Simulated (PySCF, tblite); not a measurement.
# C6H13N3Si: geometry, infrared bands and NMR shifts

Wanted: the infrared bands and NMR shifts of C6H13N3Si (`Cc1nnn([SiH](C)C)c1C`), by calculation.

The runs use tblite 0.8.0 and PySCF 2.14.0, with density-fitted response routines of our own; the level of theory stands in each step. All values are computed, except where a source is named. Atoms are numbered from 0 throughout.

### Step 1. The molecule as given

23 atoms, charge 0, multiplicity 1; geometry from: force field or distance geometry start.

Bonds of the start (Å): C0–C1 1.52, C1–N2 1.34, N2–N3 1.35, N3–N4 1.32, N4–Si5 1.81, Si5–C6 1.87, Si5–C7 1.86, N4–C8 1.37, C8–C9 1.46, C8–C1 1.39, C0–H10 1.10, C0–H11 1.13, C0–H12 1.11, Si5–H13 1.45, C6–H14 1.11, C6–H15 1.10, C6–H16 1.13, C7–H17 1.11, C7–H18 1.11, C7–H19 1.12, C9–H20 1.11, C9–H21 1.11, C9–H22 1.14.

### Step 2. Relaxing the molecule with GFN2-xTB

Job settings and geometry (Å):

```
{"job": {"kind": "relax", "xc": "GFN2-xTB", "basis": "xTB"}, "charge": 0, "multiplicity": 1}
C      3.500100    -0.704200    -0.235500
C      2.001000    -0.911300    -0.365700
N      1.376100    -2.059200    -0.674500
N      0.061600    -1.768800    -0.672600
N     -0.123700    -0.507400    -0.337700
Si    -1.689000     0.383500    -0.188100
C     -2.228500     0.447900     1.605200
C     -2.963700    -0.633700    -1.085200
C      1.081300     0.101600    -0.133400
C      1.320000     1.497700     0.239900
H      3.847700     0.127200    -0.868900
H      3.738200    -0.430200     0.830000
H      4.030800    -1.652600    -0.443700
H     -1.625200     1.691200    -0.809200
H     -3.312100     0.709800     1.604300
H     -1.600600     1.109400     2.219100
H     -2.128900    -0.574300     2.077100
H     -2.632400    -0.715300    -2.139500
H     -3.041300    -1.617900    -0.567600
H     -3.943900    -0.088300    -1.049600
H      0.571800     2.221300    -0.146500
H      1.438100     1.562100     1.338200
H      2.317900     1.838400    -0.186200
```

Run with:

```
$ OMP_NUM_THREADS=1 python probes_run.py task.json out
```

This one command runs all jobs of the session in turn.

Standard output:

```text
step      E/eV     max force
  0    -815.12078    2.973
  1    -815.43862    0.867
  2    -815.51356    0.641
  3    -815.55674    0.544
  4    -815.59116    0.402
  5    -815.61153    0.295
  6    -815.62881    0.362
  7    -815.64468    0.321
  8    -815.65794    0.313
  9    -815.66784    0.241
 10    -815.67648    0.185
 11    -815.68485    0.226
 12    -815.69203    0.210
 13    -815.69759    0.149
 14    -815.70223    0.154
 15    -815.70736    0.204
 16    -815.71349    0.246
 17    -815.71935    0.199
 18    -815.72382    0.131
 19    -815.72718    0.109
 20    -815.72978    0.154
 21    -815.73193    0.133
 22    -815.73403    0.093
 23    -815.73627    0.104
 24    -815.73854    0.107
 25    -815.74043    0.098
 26    -815.74187    0.097
 27    -815.74328    0.095
 28    -815.74495    0.124
 29    -815.74668    0.134
 30    -815.74806    0.084
 31    -815.74908    0.070
 32    -815.75006    0.071
 33    -815.75123    0.108
 34    -815.75247    0.093
 35    -815.75350    0.070
 36    -815.75434    0.060
 37    -815.75520    0.095
 38    -815.75620    0.096
 39    -815.75717    0.064
 40    -815.75797    0.061
 41    -815.75858    0.060
 42    -815.75910    0.066
 43    -815.75958    0.050
 44    -815.76000    0.049
 45    -815.76037    0.038
 46    -815.76066    0.047
 47    -815.76090    0.035
 48    -815.76110    0.038
 49    -815.76127    0.034
 50    -815.76140    0.038
 51    -815.76149    0.028
 52    -815.76156    0.021
 53    -815.76164    0.019
 54    -815.76175    0.036
 55    -815.76192    0.053
 56    -815.76216    0.057
 57    -815.76241    0.044
 58    -815.76259    0.028
 59    -815.76272    0.026
 60    -815.76284    0.032
 61    -815.76296    0.035
 62    -815.76305    0.025
 63    -815.76310    0.016
 64    -815.76315    0.018
 65    -815.76320    0.028
 66    -815.76328    0.035
 67    -815.76338    0.031
 68    -815.76347    0.022
 69    -815.76356    0.021
 70    -815.76369    0.041
 71    -815.76389    0.064
 72    -815.76414    0.069
 73    -815.76438    0.046
 74    -815.76456    0.032
 75    -815.76475    0.044
 76    -815.76506    0.066
 77    -815.76551    0.082
 78    -815.76601    0.068
 79    -815.76643    0.043
 80    -815.76680    0.050
 81    -815.76698    0.075
 82    -815.76734    0.063
 83    -815.76753    0.036
 84    -815.76771    0.031
 85    -815.76779    0.040
 86    -815.76803    0.044
 87    -815.76819    0.027
 88    -815.76831    0.024
 89    -815.76839    0.023
 90    -815.76848    0.027
 91    -815.76857    0.023
 92    -815.76864    0.021
 93    -815.76870    0.015
 94    -815.76876    0.021
 95    -815.76881    0.018
 96    -815.76887    0.024
 97    -815.76894    0.027
 98    -815.76902    0.022
 99    -815.76909    0.021
100    -815.76915    0.019
101    -815.76921    0.019
102    -815.76929    0.023
103    -815.76940    0.029
104    -815.76950    0.021
105    -815.76956    0.017
106    -815.76960    0.016
107    -815.76965    0.022
108    -815.76971    0.025
109    -815.76975    0.016
110    -815.76977    0.009
```

Along the way: (not every step is listed)

```csv
step,energy from step 0 (eV),largest force (eV/Å)
0,0.0000,2.9730
1,-0.3178,0.8667
2,-0.3928,0.6410
3,-0.4360,0.5442
4,-0.4704,0.4019
5,-0.4908,0.2946
6,-0.5080,0.3617
7,-0.5239,0.3212
8,-0.5372,0.3128
17,-0.5986,0.1991
26,-0.6211,0.0968
35,-0.6327,0.0700
44,-0.6392,0.0490
53,-0.6409,0.0193
62,-0.6423,0.0252
71,-0.6431,0.0639
80,-0.6460,0.0501
89,-0.6476,0.0226
98,-0.6482,0.0217
105,-0.6488,0.0172
106,-0.6488,0.0161
107,-0.6489,0.0220
108,-0.6489,0.0249
109,-0.6490,0.0164
110,-0.6490,0.0086
```

Close pairs (by a distance rule), those that changed most:

```csv
bond,before (Å),after (Å),change (Å)
N2–N3,1.346,1.272,-0.074
C9–H22,1.137,1.087,-0.050
C6–H16,1.130,1.087,-0.043
C7–H19,1.122,1.085,-0.037
N4–Si5,1.807,1.770,-0.037
C0–H11,1.126,1.090,-0.036
C0–C1,1.519,1.486,-0.033
C6–H14,1.115,1.085,-0.030
```

The final coordinates are the input of the step that follows.

### Step 3. Vibrational analysis with GFN2-xTB

Job settings and geometry (Å):

```
{"job": {"kind": "ir", "xc": "GFN2-xTB", "basis": "xTB"}, "charge": 0, "multiplicity": 1}
C      3.465415    -0.836537    -0.293299
C      1.982449    -0.804329    -0.383662
N      1.254328    -1.865745    -0.802385
N      0.017866    -1.568498    -0.787662
N     -0.133742    -0.300883    -0.359795
Si    -1.761932     0.381222    -0.226469
C     -2.170848     0.564553     1.619886
C     -2.897452    -0.839172    -1.113784
C      1.096810     0.215182    -0.093215
C      1.325094     1.589563     0.411113
H      3.904484    -0.069205    -0.930376
H      3.792069    -0.659953     0.731056
H      3.819071    -1.811252    -0.616412
H     -1.689501     1.696044    -0.885737
H     -3.168664     0.969448     1.754454
H     -1.478865     1.229451     2.128624
H     -2.134510    -0.396896     2.125679
H     -2.702538    -0.850612    -2.181422
H     -2.737561    -1.848677    -0.747387
H     -3.941612    -0.582336    -0.966932
H      0.740003     2.310259    -0.156915
H      1.035157     1.666568     1.459042
H      2.379729     1.838789     0.325676
```

Standard output:

```text
mode    cm-1     km/mol
  1     -18.8      1.94
  2      55.2      0.14
  3      64.7      0.06
  4      68.6      0.52
  5      80.1      0.04
  6     101.4      0.32
  7     116.5      1.20
  8     161.5      1.13
  9     178.4      6.93
 10     218.1      6.83
 11     233.9      3.84
 12     271.6      1.71
 13     301.7      1.25
 14     392.5     15.97
 15     446.2     18.60
 16     620.5     76.38
 17     628.0     21.43
 18     659.5     68.32
 19     679.6     18.76
 20     687.3      1.71
 21     712.8     40.34
 22     764.5     11.14
 23     771.4      4.94
 24     799.6      2.54
 25     838.2    141.59
 26     840.8    180.50
 27     862.4    273.90
 28     967.1      2.50
 29    1009.9     15.42
 30    1031.9      9.00
 31    1039.9      5.41
 32    1079.9     26.69
 33    1127.3     93.95
 34    1226.0    108.92
 35    1275.9    119.14
 36    1369.1     27.14
 37    1371.9     13.28
 38    1384.7     21.87
 39    1398.6      3.96
 40    1409.6     55.98
 41    1439.1     33.33
 42    1460.3      1.31
 43    1468.8      5.45
 44    1470.3      1.51
 45    1472.7      6.03
 46    1476.9      1.14
 47    1479.3      0.80
 48    1482.3      1.72
 49    1484.9      0.26
 50    1589.1     23.54
 51    2182.5    304.89
 52    2995.1     23.27
 53    2998.3     35.42
 54    3009.5     30.73
 55    3022.3     22.71
 56    3032.2     16.94
 57    3039.2     23.22
 58    3046.4     14.24
 59    3047.5     15.69
 60    3051.2     11.16
 61    3051.8      4.46
 62    3054.7     47.34
 63    3061.4     11.71
```

Which atoms move in the most intense modes:

```csv
cm⁻¹,km/mol,atoms
620,76.4,H13 74 %
838,141.6,"H15 27 %, Si5 18 %, H16 17 %, C6 12 %"
841,180.5,"H17 35 %, Si5 19 %, C7 15 %, H18 12 %"
862,273.9,"H19 25 %, H14 17 %, Si5 12 %"
1127,94.0,"N3 50 %, N4 36 %"
1226,108.9,"C1 28 %, C8 21 %, N4 16 %, N2 13 %"
1276,119.1,"N2 25 %, N3 19 %, N4 19 %, C1 16 %"
2182,304.9,H13 97 %
```

### Step 4. NMR shieldings: PBE0/pcSseg-1

Settings changed since step 3:

```diff
@@ -1,2 +1,2 @@
-{"job": {"kind": "ir", "xc": "GFN2-xTB", "basis": "xTB"}, "charge": 0, "multiplicity": 1}
+{"job": {"kind": "nmr", "xc": "PBE0", "basis": "pcSseg-1"}, "charge": 0, "multiplicity": 1}
 C      3.465415    -0.836537    -0.293299
```

Method: GIAO PBE0/pcSseg-1 NMR shielding, non-relativistic, gas phase.

Standard output:

```text
coarse grid: 19392 points
cycle   1  E = -689.4470429732  dE =  1.407e+00  |g| = 5.707e-01  |ddm| = 4.494e+00
cycle   2  E = -689.4113378818  dE =  3.571e-02  |g| = 6.944e-01  |ddm| = 1.125e+00
cycle   3  E = -689.5193623921  dE = -1.080e-01  |g| = 1.998e-01  |ddm| = 7.195e-01
cycle   4  E = -689.5274326686  dE = -8.070e-03  |g| = 5.150e-02  |ddm| = 1.991e-01
cycle   5  E = -689.5280277116  dE = -5.950e-04  |g| = 8.107e-03  |ddm| = 5.579e-02
cycle   6  E = -689.5280419159  dE = -1.420e-05  |g| = 3.484e-03  |ddm| = 1.281e-02
cycle   7  E = -689.5280444868  dE = -2.571e-06  |g| = 7.795e-04  |ddm| = 3.782e-03
final grid: 181992 points
cycle   8  E = -689.5816228394  dE = -4.944e-05  |g| = 9.116e-03  |ddm| = 4.174e-02
cycle   9  E = -689.5816206333  dE =  2.206e-06  |g| = 9.702e-03  |ddm| = 1.664e-02
cycle  10  E = -689.5816434737  dE = -2.284e-05  |g| = 7.848e-04  |ddm| = 8.131e-03
cycle  11  E = -689.5816435844  dE = -1.106e-07  |g| = 3.062e-04  |ddm| = 7.868e-04
cycle  12  E = -689.5816436000  dE = -1.563e-08  |g| = 1.212e-04  |ddm| = 3.140e-04
cycle  13  E = -689.5816436032  dE = -3.242e-09  |g| = 3.678e-05  |ddm| = 1.525e-04
cycle  14  E = -689.5816436035  dE = -2.769e-10  |g| = 1.119e-05  |ddm| = 4.365e-05
converged SCF energy = -689.5816436035

GIAO shielding tensors (ppm)
atom      isotropic    diamagn.    paramagn.     s11        s22        s33       span
  0 C      174.683     247.457     -72.774    164.703    169.712    189.633     24.930
  1 C       41.856     265.816    -223.960    -28.020     42.013    111.575    139.595
  2 N     -129.710     334.546    -464.256   -358.545   -193.125    162.541    521.086
  3 N     -139.069     321.676    -460.745   -394.415   -139.215    116.425    510.840
  4 N       -2.653     333.719    -336.373   -143.682     11.587    124.136    267.819
  5 Si     358.040     884.155    -526.114    320.194    356.526    397.401     77.207
  6 C      187.578     256.432     -68.854    180.215    189.649    192.870     12.655
  7 C      190.175     254.256     -64.081    183.397    192.090    195.039     11.641
  8 C       46.292     260.065    -213.773    -31.670     34.236    136.312    167.982
  9 C      176.765     248.928     -72.163    166.098    177.702    186.496     20.398
 10 H       29.384      28.515       0.869     24.565     28.109     35.477     10.912
 11 H       29.398      29.067       0.331     24.571     28.153     35.470     10.900
 12 H       28.747      27.514       1.233     23.714     27.442     35.084     11.370
 13 H       26.264      32.084      -5.820     22.669     25.567     30.556      7.888
 14 H       31.596      29.390       2.206     26.941     28.555     39.291     12.350
 15 H       31.145      33.773      -2.628     25.384     30.207     37.845     12.462
 16 H       31.359      33.009      -1.650     27.387     29.112     37.578     10.191
 17 H       30.908      31.280      -0.372     26.463     27.857     38.406     11.943
 18 H       30.139      32.205      -2.066     25.054     28.261     37.100     12.045
 19 H       31.612      28.479       3.133     26.716     28.978     39.142     12.425
 20 H       29.227      31.382      -2.154     23.735     29.208     34.740     11.005
 21 H       29.442      31.478      -2.036     24.246     28.381     35.699     11.453
 22 H       29.131      29.850      -0.719     23.236     28.811     35.346     12.109
```

It took 28 s on 1 thread of AMD EPYC 9R45, shared host; peak memory 1 GiB.

Shifts follow as δ = σ(reference) − σ, with reference shieldings (ppm) from runs at the same level and on the same kind of geometry: ¹H TMS 31.72, ¹³C TMS 186.9, ²⁹Si TMS 349.2, ¹⁵N NH3 267.7. The references are single molecules in the gas phase, so shifts against H2O, NH3 or PH3 are not on the usual liquid scales. Atoms listed in one row are averaged.

```csv
atoms,environment,σ (ppm),δ (ppm),δ scaled to CDCl3
C1,substituted aromatic carbon next to a ring nitrogen,41.9,145.1,139.7
C8,substituted aromatic carbon next to a ring nitrogen,46.3,140.6,135.3
C0,methyl carbon on an aromatic ring,174.7,12.2,10.0
C9,methyl carbon on an aromatic ring,176.8,10.2,8.0
"C6, C7",methyl carbon bonded to Si,188.9,-2.0,-3.8
H13,"hydrogen on a silicon bonded to 2 C, N",26.26,5.45,–
"H10, H11, H12",hydrogen on a methyl carbon on an aromatic ring,29.18,2.54,2.50
"H20, H21, H22",hydrogen on a methyl carbon on an aromatic ring,29.27,2.45,2.42
"H14, H15, H16, H17, H18, H19",hydrogen on a methyl carbon bonded to Si,31.13,0.59,0.66
N3,pyridine-type nitrogen of an azole,-139.1,406.8,–
N2,pyridine-type nitrogen of an azole,-129.7,397.4,–
N4,pyrrole-type ring nitrogen,-2.7,270.4,–
Si5,"silicon bonded to 2 C, N, H",358.0,-8.9,–
```

The scaled column applies a straight-line fit of computed shieldings to shifts measured in CDCl3 (root-mean-square error 0.16 ppm for H, 1.9 ppm for C).

Charges from the same density, by scheme (e):

```csv
atoms,Mulliken,IAO,Hirshfeld,ESP fit
C0,-0.15,-0.44,-0.12,-0.60
C1,-0.16,0.03,0.01,0.56
N2,-0.26,-0.20,-0.15,-0.44
N3,-0.04,-0.12,-0.08,-0.22
N4,-0.62,-0.26,-0.07,0.15
Si5,0.92,1.04,0.43,0.77
"C6, C7",-0.63,-0.72,-0.21,-0.66
C8,0.07,0.04,0.02,-0.13
C9,-0.12,-0.43,-0.11,-0.66
```

Mayer bond orders: C0–C1 1.07, C1–N2 1.34, N2–N3 1.50, N3–N4 1.16, N4–Si5 0.73, Si5–C6 0.96, Si5–C7 1.00, N4–C8 1.05, C8–C9 1.11, C8–C1 1.46.

Ring of atoms C1, N2, N3, N4, C8: NICS(0) -11.4, NICS(1) -12.9, NICS(1)zz -31.2 ppm.

### Step 5. Results

| quantity | value |
| --- | --- |
| strongest single infrared mode (GFN2-xTB) | 2182 cm⁻¹, 305 km/mol |
| zero-point energy (GFN2-xTB) | 115.3 kcal/mol |
| ¹³C shifts against TMS (PBE0/pcSseg-1, means over atoms taken as alike) | 145.1, 140.6, 12.2, 10.2, -2.0 ppm |
| ¹H shifts against TMS (PBE0/pcSseg-1, means over atoms taken as alike) | 5.45, 2.54, 2.45, 0.59 ppm |
| ¹⁵N shifts against NH3 (PBE0/pcSseg-1) | 406.8, 397.4, 270.4 ppm |
| ²⁹Si shifts against TMS (PBE0/pcSseg-1) | -8.9 ppm |

In words: The optimisation took 110 steps and gained 0.649 eV; among the bonded pairs, N2–N3 changed most, from 1.346 to 1.272 Å. The lowest mode is slightly imaginary (19i cm⁻¹), a soft motion within the noise of the Hessian, so the minimum is not strictly shown. The strongest single mode, at 2182 cm⁻¹, moves mainly H13. Unscaled tight-binding wavenumbers are off by several per cent, some by more. Its intensities can rank the bands wrongly. NICS(1)zz of -31 ppm above the planar ring from C1 marks a diatropic (aromatic) ring current.
